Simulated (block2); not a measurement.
# InHCl (SMILES [Cl][InH]): DMRG/ANO-RCC-MB

What is the vertical ionisation energy of InHCl at DMRG/ANO-RCC-MB? Input form: a Python script.

The results are computed with block2 0.5.4.

## (1) The system as given

InHCl has 3 atoms, charge 0, and is taken as a doublet. SMILES: `[Cl][InH]`. Geometry: relaxed at PBE0-D4/def2-TZVP.

Bond lengths: Cl1–In2 2.365 Å, In2–H3 1.773 Å. Angles: Cl1–In2–H3 115.3°.

## (2) The energy at DMRG/ANO-RCC-MB

The input, dmrg.py:

```python
import numpy as np
from pyscf import cc, dft, gto, mcscf, mp, scf
from pyblock2._pyscf.ao2mo import integrals as itg
from pyblock2.driver.core import DMRGDriver, SymmetryTypes

geom = [
    ("Cl", (-1.649800, 0.396800, -0.867400)),
    ("In", (0.409500, 0.542400, 0.286100)),
    ("H", (1.229400, -1.003900, 0.568100)),
]
mol = gto.M(
    atom=geom,
    basis="ano-rcc-mb",
    charge=0,
    spin=1,
    verbose=3,
    max_memory=2000,
)
print("basis functions: %d" % (mol.nao))
mf = scf.ROHF(mol)
mf.conv_tol = 1e-10
mf.max_cycle = 200
mf.kernel()
if not mf.converged:
    mf = mf.newton().run(mf.mo_coeff, mf.mo_occ)
print(f"SCF energy: {mf.e_tot:.10f}")
# single-reference ladder for comparison
ref = scf.UHF(mol).run(mf.make_rdm1(), conv_tol=1e-10)
pt = mp.MP2(ref, frozen=23).run()
mycc = cc.CCSD(ref, frozen=23)
mycc.max_cycle = 150
mycc.kernel()
print(f"E(MP2): {pt.e_tot:.10f}")
if mycc.converged:
    print("CCSD total energy: %.10f" % (mycc.e_tot))
    print("E(CCSD(T)): %.10f" % (mycc.e_tot + mycc.ccsd_t()))
# a few density functionals on the same geometry and basis
ks = dft.UKS(mol, xc="blyp").set(conv_tol=1e-9, verbose=3).run(mf.make_rdm1())
if ks.converged:
    print("E(BLYP): %.8f" % (ks.e_tot))
ks = dft.UKS(mol, xc="tpss").set(conv_tol=1e-9, verbose=3).run(mf.make_rdm1())
if ks.converged:
    print(f"E(TPSS): {ks.e_tot:.8f}")
ks = dft.UKS(mol, xc="m062x").set(conv_tol=1e-9, verbose=3).run(mf.make_rdm1())
if ks.converged:
    print(f"E(M06-2X): {ks.e_tot:.8f}")
ks = dft.UKS(mol, xc="b3lyp").set(conv_tol=1e-9, verbose=3).run(mf.make_rdm1())
if ks.converged:
    print(f"E(B3LYP): {ks.e_tot:.8f}")
ks = dft.UKS(mol, xc="r2scan").set(conv_tol=1e-9, verbose=3).run(mf.make_rdm1())
if ks.converged:
    print(f"E(r2SCAN): {ks.e_tot:.8f}")
# natural orbitals of MP2 give a compact matrix product state
occ_no, mo = mcscf.addons.make_natural_orbitals(mp.MP2(mf.to_uhf(), frozen=23).run())
mf.mo_coeff = mo
ncas, n_elec, spin, ecore, h1e, g2e, orb_sym = itg.get_rhf_integrals(mf, ncore=23, ncas=14, pg_symm=False, g2e_symm=1)
dmrg = DMRGDriver(scratch="./tmp", symm_type=SymmetryTypes.SU2, stack_mem=1500 << 20, n_threads=1)
# order the orbitals along the chain
idx = dmrg.orbital_reordering(h1e, g2e, method="fiedler")
print("orbital order:", idx.tolist())
h1e = h1e[np.ix_(idx, idx)]
g2e = g2e[np.ix_(idx, idx, idx, idx)]
orb_sym = np.array(orb_sym)[idx]
dmrg.initialize_system(n_sites=ncas, n_elec=n_elec, spin=spin, orb_sym=orb_sym)
mpo = dmrg.get_qc_mpo(h1e=h1e, g2e=g2e, ecore=ecore, iprint=1)
occs = np.array([1.8] * 10 + [1.0] * 1 + [0.2] * 3)[idx]
psi = dmrg.get_random_mps(tag="GS", bond_dim=100, nroots=1, occs=occs)
bond_dims = [100] * 2 + [200] * 2
noises = [0.0001] * 2 + [1e-05] * 2 + [0]
thrds = [1e-07] * 4
e = dmrg.dmrg(mpo, psi, n_sweeps=10, tol=1e-06, bond_dims=bond_dims, noises=noises, thrds=thrds, iprint=1)
ms, dws, es = dmrg.get_dmrg_results()
print("DW: %.3e" % (dws[-1]))
print(f"total energy: {e:.10f}")
csf, coef = dmrg.get_csf_coefficients(psi, cutoff=0.05, iprint=1)
print("c0^2: %.4f" % (np.max(np.abs(coef)) ** 2))
# exact diagonalisation in the same space
ci = mcscf.CASCI(mf, 14, (11, 10))
ci.fix_spin_(ss=0.75)
ci.fcisolver.conv_tol = 1e-10
ci.fcisolver.max_cycle = 200
ci.kernel()
print(f"FCI energy: {ci.e_tot:.10f}")
```

Launch:

```sh
python dmrg.py
```

The log of the run:

```text
basis functions: 37
converged SCF energy = -6047.20073886689
SCF energy: -6047.2007388669
converged SCF energy = -6047.2010048493  <S^2> = 0.75140426  2S+1 = 2.0014038
E(UMP2) = -6047.22222792669  E_corr = -0.0212230773836973
E(SCS-UMP2) = -6047.22453730963  E_corr = -0.0235324603258107
E(UCCSD) = -6047.231793014763  E_corr = -0.03078816545766441
E(MP2): -6047.2222279267
CCSD total energy: -6047.2317930148
UCCSD(T) correction = -0.00104362216623629
E(CCSD(T)): -6047.2328366369
converged SCF energy = -6050.82100002962  <S^2> = 0.75041472  2S+1 = 2.0004147
E(BLYP): -6050.82100003
converged SCF energy = -6050.3925758338  <S^2> = 0.75099907  2S+1 = 2.0009988
E(TPSS): -6050.39257583
converged SCF energy = -6051.14201098386  <S^2> = 0.75031652  2S+1 = 2.0003165
E(M06-2X): -6051.14201098
converged SCF energy = -6050.71202152601  <S^2> = 0.75053368  2S+1 = 2.0005336
E(B3LYP): -6050.71202153
converged SCF energy = -6050.60200879135  <S^2> = 0.75129721  2S+1 = 2.0012968
E(r2SCAN): -6050.60200879
E(UMP2) = -6047.22190086741  E_corr = -0.0211620005260016
E(SCS-UMP2) = -6047.22420162966  E_corr = -0.0234627627772173
orbital order: [7, 6, 5, 8, 12, 13, 9, 11, 10, 4, 1, 0, 2, 3]
integral symmetrize error =  0.0
integral cutoff error =  0.0
mpo terms =      22145

Build MPO | Nsites =    14 | Nterms =      22145 | Algorithm = FastBIP | Cutoff = 1.00e-20
 Site =     0 /    14 .. Mmpo =    14 DW = 0.00e+00 NNZ =       14 SPT = 0.0000 Tmvc = 0.001 T = 0.002
 Site =     1 /    14 .. Mmpo =    50 DW = 0.00e+00 NNZ =       56 SPT = 0.9200 Tmvc = 0.001 T = 0.003
 Site =     2 /    14 .. Mmpo =    72 DW = 0.00e+00 NNZ =      765 SPT = 0.7875 Tmvc = 0.001 T = 0.003
 Site =     3 /    14 .. Mmpo =   102 DW = 0.00e+00 NNZ =      876 SPT = 0.8807 Tmvc = 0.001 T = 0.004
 Site =     4 /    14 .. Mmpo =   140 DW = 0.00e+00 NNZ =     1298 SPT = 0.9091 Tmvc = 0.001 T = 0.004
 Site =     5 /    14 .. Mmpo =   186 DW = 0.00e+00 NNZ =     1731 SPT = 0.9335 Tmvc = 0.001 T = 0.004
 Site =     6 /    14 .. Mmpo =   240 DW = 0.00e+00 NNZ =     2138 SPT = 0.9521 Tmvc = 0.001 T = 0.005
 Site =     7 /    14 .. Mmpo =   186 DW = 0.00e+00 NNZ =     9774 SPT = 0.7810 Tmvc = 0.001 T = 0.009
 Site =     8 /    14 .. Mmpo =   140 DW = 0.00e+00 NNZ =     1723 SPT = 0.9338 Tmvc = 0.000 T = 0.002
 Site =     9 /    14 .. Mmpo =   102 DW = 0.00e+00 NNZ =     1296 SPT = 0.9092 Tmvc = 0.000 T = 0.002
 Site =    10 /    14 .. Mmpo =    72 DW = 0.00e+00 NNZ =      876 SPT = 0.8807 Tmvc = 0.000 T = 0.001
 Site =    11 /    14 .. Mmpo =    50 DW = 0.00e+00 NNZ =      509 SPT = 0.8586 Tmvc = 0.000 T = 0.001
 Site =    12 /    14 .. Mmpo =    14 DW = 0.00e+00 NNZ =      251 SPT = 0.6414 Tmvc = 0.000 T = 0.000
 Site =    13 /    14 .. Mmpo =     1 DW = 0.00e+00 NNZ =       14 SPT = 0.0000 Tmvc = 0.000 T = 0.000
Ttotal =      0.040 Tmvc-total = 0.010 MPO bond dimension =   240 MaxDW = 0.00e+00
NNZ =        21321 SIZE =       193236 SPT = 0.8897

Rank =     0 Ttotal =      0.040 MPO method = FastBipartite bond dimension =     240 NNZ =        21321 SIZE =       193236 SPT = 0.8897

Sweep =    0 | Direction =  forward | Bond dimension =  100 | Noise =  1.00e-04 | Dav threshold =  1.00e-07
Time elapsed =      0.890 | E =   -6047.2326228316 | DW = 2.23051e-07

Sweep =    1 | Direction = backward | Bond dimension =  100 | Noise =  1.00e-04 | Dav threshold =  1.00e-07
Time elapsed =      1.908 | E =   -6047.2330707181 | DE = -4.48e-04 | DW = 1.26512e-06

Sweep =    2 | Direction =  forward | Bond dimension =  200 | Noise =  1.00e-05 | Dav threshold =  1.00e-07
Time elapsed =      3.849 | E =   -6047.2331249171 | DE = -5.42e-05 | DW = 3.30007e-08

Sweep =    3 | Direction = backward | Bond dimension =  200 | Noise =  1.00e-05 | Dav threshold =  1.00e-07
Time elapsed =      6.348 | E =   -6047.2331253066 | DE = -3.90e-07 | DW = 4.24790e-08

Sweep =    4 | Direction =  forward | Bond dimension =  200 | Noise =  0.00e+00 | Dav threshold =  1.00e-07
Time elapsed =      8.649 | E =   -6047.2331254211 | DE = -1.15e-07 | DW = 2.89538e-08

DW: 2.895e-08
total energy: -6047.2331254211
mps center changed (temporarily)
DTRIE T =      0.001
Number of CSF =          3 (cutoff =      0.05)
Sum of weights of included CSF =    0.971435886288637

CSF          0 22220020-22222  =    0.978070759833368
CSF          1 22220002-22222  =   -0.105664329888770
CSF          2 +2220-20-22222  =    0.060403016785358
c0^2: 0.9566
CASCI E = -6047.23312554388  E(CI) = -97.8697741535298  S^2 = 0.7500000
FCI energy: -6047.2331255439
```

Run time: 38 s. Hardware: 1 thread of AMD EPYC 9R45 (Zen 5), shared host; peak memory 0.54 GiB.

## (3) The singlet cation: a single-point energy at DMRG/ANO-RCC-MB

The input, dmrg.py:

```python
import numpy as np
from pyscf import cc, dft, gto, mcscf, mp, scf
from pyblock2._pyscf.ao2mo import integrals as itg
from pyblock2.driver.core import DMRGDriver, SymmetryTypes

mol = gto.M(atom=[
    ("Cl", (-1.649800, 0.396800, -0.867400)),
    ("In", (0.409500, 0.542400, 0.286100)),
    ("H", (1.229400, -1.003900, 0.568100)),
], basis="ano-rcc-mb", charge=1, verbose=4)
print("nao = %d" % (mol.nao))
mf = scf.RHF(mol)
mf.conv_tol = 1e-10
mf.max_cycle = 200
mf.kernel()
if not mf.converged:
    mf = mf.newton().run(mf.mo_coeff, mf.mo_occ)
print("E(SCF) = %.10f" % (mf.e_tot))
ref = mf
pt = mp.MP2(ref, frozen=23).run()
mycc = cc.CCSD(ref, frozen=23)
mycc.max_cycle = 150
mycc.kernel()
print(f"MP2 total energy = {pt.e_tot:.10f}")
if mycc.converged:
    print("E(CCSD) = %.10f" % (mycc.e_tot))
    print("E(CCSD(T)) = %.10f" % (mycc.e_tot + mycc.ccsd_t()))
    print("T1 = %.4f" % (mycc.get_t1_diagnostic()))
ks = dft.RKS(mol, xc="blyp").set(conv_tol=1e-9, verbose=3).run()
if ks.converged:
    print(f"E(BLYP) = {ks.e_tot:.8f}")
ks = dft.RKS(mol, xc="tpss").set(conv_tol=1e-9, verbose=3).run()
if ks.converged:
    print("E(TPSS) = %.8f" % (ks.e_tot))
ks = dft.RKS(mol, xc="m062x").set(conv_tol=1e-9, verbose=3).run()
if ks.converged:
    print(f"E(M06-2X) = {ks.e_tot:.8f}")
ks = dft.RKS(mol, xc="b3lyp").set(conv_tol=1e-9, verbose=3).run()
if ks.converged:
    print("E(B3LYP) = %.8f" % (ks.e_tot))
ks = dft.RKS(mol, xc="r2scan").set(conv_tol=1e-9, verbose=3).run()
if ks.converged:
    print("E(r2SCAN) = %.8f" % (ks.e_tot))
ncas, n_elec, spin, ecore, h1e, g2e, orb_sym = itg.get_rhf_integrals(mf, ncore=23, ncas=14, pg_symm=False, g2e_symm=1)
driver = DMRGDriver(scratch="./tmp", symm_type=SymmetryTypes.SU2, stack_mem=1500 << 20, n_threads=1)
idx = driver.orbital_reordering(h1e, g2e, method="fiedler")
print("orbital order:", idx.tolist())
h1e = h1e[np.ix_(idx, idx)]
g2e = g2e[np.ix_(idx, idx, idx, idx)]
orb_sym = np.array(orb_sym)[idx]
driver.initialize_system(n_sites=ncas, n_elec=n_elec, spin=spin, orb_sym=orb_sym)
mpo = driver.get_qc_mpo(h1e=h1e, g2e=g2e, ecore=ecore, iprint=1)
occs = np.array([1.8] * 10 + [0.2] * 4)[idx]
ket = driver.get_random_mps(tag="GS", bond_dim=25, nroots=1, occs=occs)
bond_dims = [25] * 3 + [50] * 2 + [100] * 4
noises = [0.0001] * 3 + [0.0001] * 2 + [1e-05] * 4 + [0]
thrds = [1e-09] * 9
e = driver.dmrg(mpo, ket, n_sweeps=15, tol=1e-06, bond_dims=bond_dims, noises=noises, thrds=thrds, iprint=2)
ms, dws, es = driver.get_dmrg_results()
print("DW = %.3e" % (dws[-1]))
print(f"final energy = {e:.10f}")
csf, coef = driver.get_csf_coefficients(ket, cutoff=0.08, iprint=1)
print("c0^2 = %.4f" % (np.max(np.abs(coef)) ** 2))
ci = mcscf.CASCI(mf, 14, (10, 10))
ci.fix_spin_(ss=0)
ci.fcisolver.conv_tol = 1e-10
ci.fcisolver.max_cycle = 200
ci.kernel()
print("FCI energy = %.10f" % (ci.e_tot))
```

Launch:

```sh
python dmrg.py
```

The log of the run:

```text
[INPUT] verbose = 4
[INPUT] num. atoms = 3
[INPUT] num. electrons = 66
[INPUT] charge = 1
[INPUT] spin (= nelec alpha-beta = 2S) = 0
[INPUT] symmetry False subgroup None
[INPUT] Mole.unit = angstrom
[INPUT] Symbol           X                Y                Z      unit          X                Y                Z       unit  Magmom
[INPUT]  1 Cl    -1.649800000000   0.396800000000  -0.867400000000 AA   -3.117670160307   0.749843326227  -1.639148440448 Bohr   0.0
[INPUT]  2 In     0.409500000000   0.542400000000   0.286100000000 AA    0.773842848009   1.024987449964   0.540650644238 Bohr   0.0
[INPUT]  3 H      1.229400000000  -1.003900000000   0.568100000000 AA    2.323229297540  -1.897096056451   1.073553411365 Bohr   0.0

nuclear repulsion = 203.589380878798
number of shells = 6
number of NR pGTOs = 205
number of NR cGTOs = 37
basis = ano-rcc-mb
ecp = {}
CPU time:         0.40
nao = 37

[... 127 lines left out ...]
converged SCF energy = -6050.40485463553
[... 77 lines left out ...]
 <-- Site =   10-  11 .. Mmps =   21 Ndav =   3 E =  -6046.9262165991 Error = 0.00e+00 FLOPS = 1.42e+09 Tdav = 0.00 T = 0.01
[... 27 lines left out ...]
 --> Site =    8-   9 .. Mmps =   25 Ndav =   3 E =  -6046.9513420821 Error = 1.10e-07 FLOPS = 3.88e+09 Tdav = 0.00 T = 0.02
[... 36 lines left out ...]
 --> Site =    1-   2 .. Mmps =   10 Ndav =   1 E =  -6046.9558577693 Error = 0.00e+00 FLOPS = 1.52e+09 Tdav = 0.00 T = 0.01
[... 27 lines left out ...]
 <-- Site =    5-   6 .. Mmps =  100 Ndav =   7 E =  -6046.9563760818 Error = 1.02e-06 FLOPS = 9.58e+09 Tdav = 0.07 T = 0.14
[... 36 lines left out ...]
 <-- Site =   12-  13 .. Mmps =    3 Ndav =   1 E =  -6046.9566495120 Error = 0.00e+00 FLOPS = 1.04e+09 Tdav = 0.00 T = 0.00
[... 27 lines left out ...]
 --> Site =    6-   7 .. Mmps =  100 Ndav =   4 E =  -6046.9566586087 Error = 7.13e-07 FLOPS = 1.17e+10 Tdav = 0.10 T = 0.33
[... 22 lines left out ...]
 <-- Site =    5-   6 .. Mmps =  100 Ndav =   3 E =  -6046.9566625895 Error = 2.14e-06 FLOPS = 1.11e+10 Tdav = 0.06 T = 0.15
 <-- Site =    4-   5 .. Mmps =  100 Ndav =   3 E =  -6046.9566614276 Error = 1.37e-06 FLOPS = 8.46e+09 Tdav = 0.04 T = 0.10
 <-- Site =    3-   4 .. Mmps =  100 Ndav =   2 E =  -6046.9566576063 Error = 1.65e-18 FLOPS = 6.05e+09 Tdav = 0.01 T = 0.05
 <-- Site =    2-   3 .. Mmps =   47 Ndav =   1 E =  -6046.9566576063 Error = 8.52e-20 FLOPS = 4.15e+09 Tdav = 0.00 T = 0.02
 <-- Site =    1-   2 .. Mmps =   18 Ndav =   1 E =  -6046.9566576063 Error = 4.36e-20 FLOPS = 1.51e+09 Tdav = 0.00 T = 0.01
 <-- Site =    0-   1 .. Mmps =    6 Ndav =   1 E =  -6046.9566576063 Error = 1.14e-20 FLOPS = 1.37e+08 Tdav = 0.00 T = 0.00
[... 1 line left out ...]
Time sweep =        0.901 | 1.88 GFLOP/SWP
 | Dmem = 2.49 MB (8%) | Imem = 90.6 KB (97%) | Hmem = 53.6 MB | Wmem = 109 KB | Pmem = 0 B
 | Tread = 0.009 | Twrite = 0.010 | Tfpread = 0.009 | Tfpwrite = 0.009 | Tmporead = 0.000
 | data = 9.79 MB | cpsd = 7.43 MB | Tasync = 0.000
 | Trot = 0.038 | Tctr = 0.000 | Tint = 0.001 | Tmid = 0.000 | Tdctr = 0.001 | Tdiag = 0.008 | Tinfo = 0.005
 | Teff = 0.608 | Tprt = 0.000 | Teig = 0.200 | Tblk = 0.846 | Tmve = 0.054 | Tdm = 0.000 | Tsplt = 0.007 | Tsvd = 0.000 | Torth = 0.000

DW = 2.142e-06
final energy = -6046.9566625895
DTRIE T =      0.001
Number of CSF =          2 (cutoff =      0.08)
Sum of weights of included CSF =    0.930454226415646

CSF          0 22222000022222  =    0.960387296798747
CSF          1 2+222000-22222  =    0.090058128801574
c0^2 = 0.9223

******** <class 'pyscf.mcscf.casci.CASCI'> ********
CAS (10e+10e, 14o), ncore = 23, nvir = 0
natorb = False
canonicalization = True
sorting_mo_energy = False
max_memory 1800 MB (current use 318 MB)
******** <class 'pyscf.fci.addons.SpinPenaltyFCISolver'> ********
max. cycles = 200
conv_tol = 1e-10
davidson only = True
linear dependence = 1e-12
level shift = 0.001
max iter space = 12
max_memory 1800 MB
nroots = 1
pspace_size = 400
spin = None
Density matrix diagonal elements [1.99968327 1.99966023 1.99963858 1.99965761 1.99970974 1.99749691
 1.95776861 1.9498849  1.98208278 1.96935737 0.05962417 0.0216105
 0.02680428 0.03702106]
CASCI converged
CASCI E = -6046.95667169887  E(CI) = -97.5856882431981  S^2 = 0.0000000
FCI energy = -6046.9566716989
```

It took 39 s on 1 thread of AMD EPYC 9R45 (Zen 5), shared host; peak memory 0.51 GiB.

## (4) Outcome

Level: DMRG/ANO-RCC-MB, 23 core orbitals frozen.

```
                                          quantity           value
              run 1, DMRG/ANO-RCC-MB: total energy  -6047.23313 Eh
                      singlet cation: total energy  -6046.95666 Eh
    singlet cation: T1 diagnostic of the CCSD step           0.020
vertical ionisation energy (to the singlet cation)        7.523 eV
```

The vertical ionisation energy comes to 7.52 eV (173 kcal/mol). Only the singlet of the ionised species was computed; a triplet could lie lower. In a minimal basis such a difference can be off by several eV, whatever the method. The basis (run 1, DMRG/ANO-RCC-MB) was made for a relativistic Hamiltonian, but the run is non-relativistic. The basis (singlet cation) was made for a relativistic Hamiltonian, but the run is non-relativistic.
